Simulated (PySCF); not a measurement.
# GaBH4O (SMILES B[O][GaH2]): levels of theory compared

We compute a comparison of 3 runs (PBE/cc-pVDZ, PBE/aug-cc-pVDZ, PBE/cc-pVTZ) of GaBH4O. The job is set up through a Python script.

The calculation is run with PySCF 2.14.0.

**1. The molecule**

GaBH4O: 7 atoms, total charge 0, spin state singlet. SMILES: `B[O][GaH2]`. Geometry: a GFN2-xTB relaxation, a rough one for these elements and not checked as a minimum.

Bond lengths: B1–O2 1.335 Å, O2–Ga3 1.721 Å, B1–H4 1.179 Å, B1–H5 1.179 Å, Ga3–H6 1.545 Å, Ga3–H7 1.545 Å. Angles: B1–O2–Ga3 178.8°, O2–B1–H4 119.5°, O2–B1–H5 119.7°, O2–Ga3–H6 115.9°, O2–Ga3–H7 115.9°, H4–B1–H5 120.7°, H6–Ga3–H7 128.2°.

**2. The energy at PBE/cc-pVDZ (run 1)**

Input file start.xyz:

```xyz
7

B     -1.175600     0.053230    -0.972240
O     -0.139280     0.022360    -0.131330
Ga     1.181600    -0.043570     0.969890
H     -1.932940    -0.849740    -0.994720
H     -1.322890     0.981270    -1.684200
H      0.933020     0.583150     2.359830
H      2.456080    -0.746700     0.452770
```

Input file calc.py:

```python
from pyscf import gto, dft

mol = gto.M(
    atom='start.xyz',
    basis='cc-pvdz',
    verbose=4,
    charge=0,
    max_memory=1860,
    spin=0,
)

mf = dft.RKS(mol)
mf.xc = 'pbe'
mf.grids.level = 4
mf.conv_tol = 1e-10
mf.kernel()
if not mf.converged:
    mf = mf.newton().run(mf.mo_coeff, mf.mo_occ)

e_final = mf.e_tot
print('Final energy', e_final)
```

On the command line:

```console
$ OMP_NUM_THREADS=1 python calc.py
```

The log of the run:

```text
PySCF version 2.14.0

[... 80 lines left out ...]
converged SCF energy = -2026.90056252977
Final energy -2026.9005625297664
```

It took 10 s on 1 thread of Arm Neoverse V2, shared host; peak memory 0.38 GiB.

**3. The energy at PBE/aug-cc-pVDZ (run 2)**

Input file geometry.xyz:

```xyz
7
BGaH4O
B     -1.175600     0.053230    -0.972240
O     -0.139280     0.022360    -0.131330
Ga     1.181600    -0.043570     0.969890
H     -1.932940    -0.849740    -0.994720
H     -1.322890     0.981270    -1.684200
H      0.933020     0.583150     2.359830
H      2.456080    -0.746700     0.452770
```

Input file run.py:

```python
# B[O][GaH2]
from pyscf import gto, dft

mol = gto.M(
    atom='geometry.xyz',
    basis='aug-cc-pvdz',
    max_memory=1860,
    verbose=3,
)

mf = dft.RKS(mol, xc='pbe')
mf.conv_tol = 1e-10
mf.grids.level = 4
mf.kernel()
if not mf.converged:
    mf = mf.newton().run(mf.mo_coeff, mf.mo_occ)

e_tot = mf.e_tot
print('E(%s) = %.9f' % ('PBE', e_tot))
```

On the command line:

```console
$ OMP_NUM_THREADS=1 python run.py
```

The log of the run:

```text
converged SCF energy = -2026.90954230444
E(PBE) = -2026.909542304
```

It took 17 s on 1 thread of Arm Neoverse V2, shared host; peak memory 0.64 GiB.

**4. A single-point energy at PBE/cc-pVTZ (run 3)**

Input file job.py:

```python
# B[O][GaH2]
from pyscf import gto, dft

mol = gto.Mole()
mol.atom = '''
B     -2.221562     0.100590    -1.837267
O     -0.263201     0.042254    -0.248178
Ga     2.232900    -0.082335     1.832826
H     -3.652727    -1.605776    -1.879748
H     -2.499900     1.854332    -3.182677
H      1.763152     1.101994     4.459432
H      4.641319    -1.411058     0.855611
'''
mol.verbose = 3
mol.spin = 0
mol.charge = 0
mol.max_memory = 1860
mol.basis = 'cc-pvtz'
mol.unit = 'bohr'
mol.build()

mf = dft.RKS(mol, xc='pbe')
mf.conv_tol = 1e-10
mf.grids.level = 4
mf.kernel()
if not mf.converged:
    mf = mf.newton().run(mf.mo_coeff, mf.mo_occ)

etot = mf.e_tot
print('E(%s) = %.9f' % ('PBE', etot))
```

On the command line:

```console
$ OMP_NUM_THREADS=1 python job.py
```

The log of the run:

```text
converged SCF energy = -2027.01149804544
E(PBE) = -2027.011498045
```

Wall time 27 s (1 thread of Arm Neoverse V2, shared host); peak memory 1.2 GiB.

**5. The series**

```tsv
run	level	energy (Eh)	dipole moment (D)	HOMO energy (eV)	LUMO energy (eV)	wall time
1	PBE/cc-pVDZ	-2026.900563	1.58	-6.40	-2.16	10 s
2	PBE/aug-cc-pVDZ	-2026.909542	1.56	-6.48	-2.25	17 s
3	PBE/cc-pVTZ	-2027.011498	1.54	-6.49	-2.21	27 s
```

**6. Summary of results**

```
            quantity           value
 run 3: total energy  -2027.01150 Eh
run 3: dipole moment          1.54 D
  run 3: HOMO energy        -6.49 eV
  run 3: LUMO energy        -2.21 eV
run 3: HOMO–LUMO gap         4.28 eV
```

In words: The dipole moment (its size) runs from 1.54 D (PBE/cc-pVTZ) to 1.58 D (PBE/cc-pVDZ). The HOMO–LUMO gap runs from 4.23 eV (PBE/cc-pVDZ) to 4.28 eV (PBE/cc-pVTZ). All runs together took 54 s, the longest 27 s.
